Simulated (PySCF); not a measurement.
# [GeH3]− (SMILES [H][Ge-]([H])[H]) at CCSD(T)/STO-3G

What is the energy change on altering one bond length of [GeH3]− at CCSD(T)/STO-3G? Input form: a Python script.

The results are computed with PySCF 2.14.0.

8 further runs of the same task are left out: 8 set aside as unsound or not needed.

### Step 1. Starting point

[GeH3]−: 4 atoms, total charge -1, spin state singlet. SMILES: `[H][Ge-]([H])[H]`. Geometry: a GFN2-xTB relaxation, a rough one for these elements and not checked as a minimum.

Bond lengths: Ge1–H2 1.752 Å, Ge1–H3 1.754 Å, Ge1–H4 1.756 Å. Angles: H2–Ge1–H3 89.1°, H2–Ge1–H4 89.3°, H3–Ge1–H4 89.6°.

### Step 2. A single-point energy at CCSD(T)/STO-3G

Input file input.py:

```python
from pyscf import gto, cc

mol = gto.M(
    atom='''
Ge    -0.014211     0.010960     1.451329
H      2.687096    -0.059451    -0.461906
H     -1.280214     2.361156    -0.513476
H     -1.392671    -2.312685    -0.475928
''',
    unit='bohr',
    basis='sto-3g',
    charge=-1,
    verbose=4,
    max_memory=1860,
)

mf = mol.RHF()
mf.conv_tol = 1e-10
mf.kernel()
if not mf.converged:
    mf = mf.newton().run(mf.mo_coeff, mf.mo_occ)

mycc = cc.CCSD(mf, frozen=9)
mycc.kernel()
e_t = mycc.ccsd_t()
e_final = mycc.e_tot + e_t
print('Final energy', e_final)
```

Started as:

```bash
OMP_NUM_THREADS=1 python input.py
```

Output:

```text
PySCF version 2.14.0

[INPUT] num. atoms = 4
[INPUT] num. electrons = 36
[INPUT] charge = -1
[INPUT] spin (= nelec alpha-beta = 2S) = 0
[INPUT] symmetry False subgroup None
[INPUT] Mole.unit = bohr
[INPUT] Symbol           X                Y                Z      unit          X                Y                Z       unit  Magmom
[INPUT]  1 Ge    -0.007520137344   0.005799782232   0.768010232347 AA   -0.014211000000   0.010960000000   1.451329000000 Bohr   0.0
[INPUT]  2 H      1.421949966754  -0.031460114366  -0.244430128787 AA    2.687096000000  -0.059451000000  -0.461906000000 Bohr   0.0
[INPUT]  3 H     -0.677460073901   1.249469946627  -0.271719797554 AA   -1.280214000000   2.361156000000  -0.513476000000 Bohr   0.0
[INPUT]  4 H     -0.736969755509  -1.223820198037  -0.251850251639 AA   -1.392671000000  -2.312685000000  -0.475928000000 Bohr   0.0

nuclear repulsion = 29.6050092047528
number of shells = 11
number of NR pGTOs = 63
number of NR cGTOs = 21
basis = sto-3g
ecp = {}

******** <class 'pyscf.scf.hf.RHF'> ********
method = RHF
initial guess = minao
damping factor = 0
level_shift factor = 0
DIIS = <class 'pyscf.scf.diis.CDIIS'>
diis_start_cycle = 1
diis_space = 8
diis_damp = 0
SCF conv_tol = 1e-10
SCF conv_tol_grad = None
SCF max_cycles = 50
direct_scf = True
direct_scf_tol = 1e-13
Set gradient conv threshold to 1e-05
Initial guess from minao.
init E= -2050.13095631763
  HOMO = -0.388541116357831  LUMO = 0.0334543556860794  gap/eV = 11.48308
cycle= 1 E= -2053.13819448614  delta_E= -3.01  |g|= 0.456  |ddm|= 2.01
  HOMO = 0.151978699872126  LUMO = 0.719662707119715  gap/eV = 15.44747
cycle= 2 E= -2053.2346220313  delta_E= -0.0964  |g|= 0.0476  |ddm|= 0.876
  HOMO = 0.0738480493617606  LUMO = 0.680748313179823  gap/eV = 16.51460
cycle= 3 E= -2053.23612055942  delta_E= -0.0015  |g|= 0.0124  |ddm|= 0.13
  HOMO = 0.0744194514775968  LUMO = 0.682254890214932  gap/eV = 16.54004
cycle= 4 E= -2053.23625676091  delta_E= -0.000136  |g|= 0.00202  |ddm|= 0.0481
  HOMO = 0.0741161712040652  LUMO = 0.681932161523273  gap/eV = 16.53952
cycle= 5 E= -2053.23626026832  delta_E= -3.51e-06  |g|= 0.00031  |ddm|= 0.00634
  HOMO = 0.0741030617149013  LUMO = 0.682029432326134  gap/eV = 16.54252
cycle= 6 E= -2053.23626036468  delta_E= -9.64e-08  |g|= 6.75e-05  |ddm|= 0.00103
  HOMO = 0.0741167369824801  LUMO = 0.682009705770435  gap/eV = 16.54161
cycle= 7 E= -2053.23626036925  delta_E= -4.57e-09  |g|= 7.41e-06  |ddm|= 0.000274
  HOMO = 0.0741146549478722  LUMO = 0.682010956522697  gap/eV = 16.54170
cycle= 8 E= -2053.2362603693  delta_E= -4.73e-11  |g|= 1.77e-06  |ddm|= 2.49e-05
  HOMO = 0.0741147119018488  LUMO = 0.682010963634223  gap/eV = 16.54170
Extra cycle  E= -2053.23626036931  delta_E= -4.55e-12  |g|= 8.51e-07  |ddm|= 3.75e-06
converged SCF energy = -2053.23626036931

******** <class 'pyscf.cc.ccsd.CCSD'> ********
CC2 = 0
CCSD nocc = 9, nmo = 12
frozen orbitals 9
max_cycle = 50
direct = 0
conv_tol = 1e-07
conv_tol_normt = 1e-05
diis_space = 6
diis_start_cycle = 0
diis_start_energy_diff = 1e+09
Init t2, MP2 energy = -2053.28152870916  E_corr(MP2) -0.045268339854677
Init E_corr(CCSD) = -0.0452683398550737
cycle = 1  E_corr(CCSD) = -0.0599727927055368  dE = -0.0147044529  norm(t1,t2) = 0.0507071
cycle = 2  E_corr(CCSD) = -0.0655058989733644  dE = -0.00553310627  norm(t1,t2) = 0.0211879
cycle = 3  E_corr(CCSD) = -0.0693563832315614  dE = -0.00385048426  norm(t1,t2) = 0.00962745
cycle = 4  E_corr(CCSD) = -0.0694235791257959  dE = -6.71958942e-05  norm(t1,t2) = 0.00170638
cycle = 5  E_corr(CCSD) = -0.0694175763709199  dE = 6.00275488e-06  norm(t1,t2) = 0.000510464
cycle = 6  E_corr(CCSD) = -0.0694208428795306  dE = -3.26650861e-06  norm(t1,t2) = 0.000104585
cycle = 7  E_corr(CCSD) = -0.0694192597537826  dE = 1.58312575e-06  norm(t1,t2) = 1.53083e-05
cycle = 8  E_corr(CCSD) = -0.069419683398958  dE = -4.23645175e-07  norm(t1,t2) = 6.68041e-06
cycle = 9  E_corr(CCSD) = -0.0694197192624166  dE = -3.58634586e-08  norm(t1,t2) = 2.25106e-06
CCSD converged
E(CCSD) = -2053.305680088568  E_corr = -0.06941971926241659
CCSD(T) correction = -0.00022466111476806
Final energy -2053.3059047496827
```

Run time: 0.64 s. Hardware: 1 thread of Intel Xeon Platinum 8559C (Emerald Rapids), shared host; peak memory 0.12 GiB.

### Step 3. The distorted shape

Input file input.py:

```python
from pyscf import gto, scf, cc

system = gto.M(
    atom='''
Ge     0.675040     1.172817     2.414985
H      3.376347     1.102406     0.501751
H     -0.590963     3.523013     0.450180
H     -1.392671    -2.312685    -0.475928
''',
    max_memory=1860,
    verbose=3,
    unit='bohr',
    charge=-1,
    basis='sto-3g',
)

mf = scf.RHF(system)
mf.conv_tol = 1e-10
mf.kernel()
if not mf.converged:
    mf = mf.newton().run(mf.mo_coeff, mf.mo_occ)

mycc = cc.CCSD(mf, frozen=9)
mycc.kernel()
e_t = mycc.ccsd_t()
energy = mycc.e_tot + e_t
print(f'total energy: {energy:.8f} hartree')
```

Started as:

```bash
OMP_NUM_THREADS=1 python input.py
```

Output:

```text
converged SCF energy = -2053.09225505329
E(CCSD) = -2053.196228087788  E_corr = -0.1039730344948629
CCSD(T) correction = -0.000780502972902906
total energy: -2053.19700859 hartree
```

Wall time 0.52 s (1 thread of Intel Xeon Platinum 8559C (Emerald Rapids), shared host); peak memory 0.1 GiB.

### Step 4. Summary of results

Level: CCSD(T)/STO-3G, 9 core orbitals frozen.

| quantity | value |
| --- | --- |
| first shape: total energy | -2053.30590 Eh |
| first shape: HOMO energy (Hartree–Fock orbitals) | 2.02 eV |
| first shape: LUMO energy (Hartree–Fock orbitals) | 18.56 eV |
| first shape: HOMO–LUMO gap (to an unbound level, set by the basis) | 16.54 eV |
| first shape: correlation energy (9 core orbitals frozen) | -69.6 mEh |
| first shape: (T) correction | -0.22 mEh |
| first shape: T1 diagnostic | 0.008 |
| distorted shape: total energy | -2053.19701 Eh |
| distorted shape: HOMO energy (Hartree–Fock orbitals) | 2.46 eV |
| distorted shape: LUMO energy (Hartree–Fock orbitals) | 12.82 eV |
| distorted shape: HOMO–LUMO gap (to an unbound level, set by the basis) | 10.36 eV |
| distorted shape: correlation energy (9 core orbitals frozen) | -104.8 mEh |
| distorted shape: (T) correction | -0.78 mEh |
| distorted shape: T1 diagnostic | 0.036 |
| energy change with the Ge1–H4 bond stretched from 1.756 to 2.634 Å | 2.963 eV |

**Reading.** With the Ge1–H4 bond stretched from 1.756 to 2.634 Å the energy rises by 2.96 eV (286 kJ/mol). The first shape isn't relaxed at this level, so the change isn't measured from a minimum. The minimal basis adds a large error of its own. The triples (first shape) make up 0.3 % of the correlation energy. The HOMO (first shape) lies at positive energy, 2.02 eV: the electron is unbound at this level or held by a compact basis; values depend on the basis. The T1 diagnostic (distorted shape) of 0.036 is above the customary mark for such species, so a single reference may not serve. Mulliken charges (distorted shape) of the mean-field density run from -0.50 on H4 to +0.07 on Ge1; they depend strongly on the basis. The triples (distorted shape) make up 0.7 % of the correlation energy.
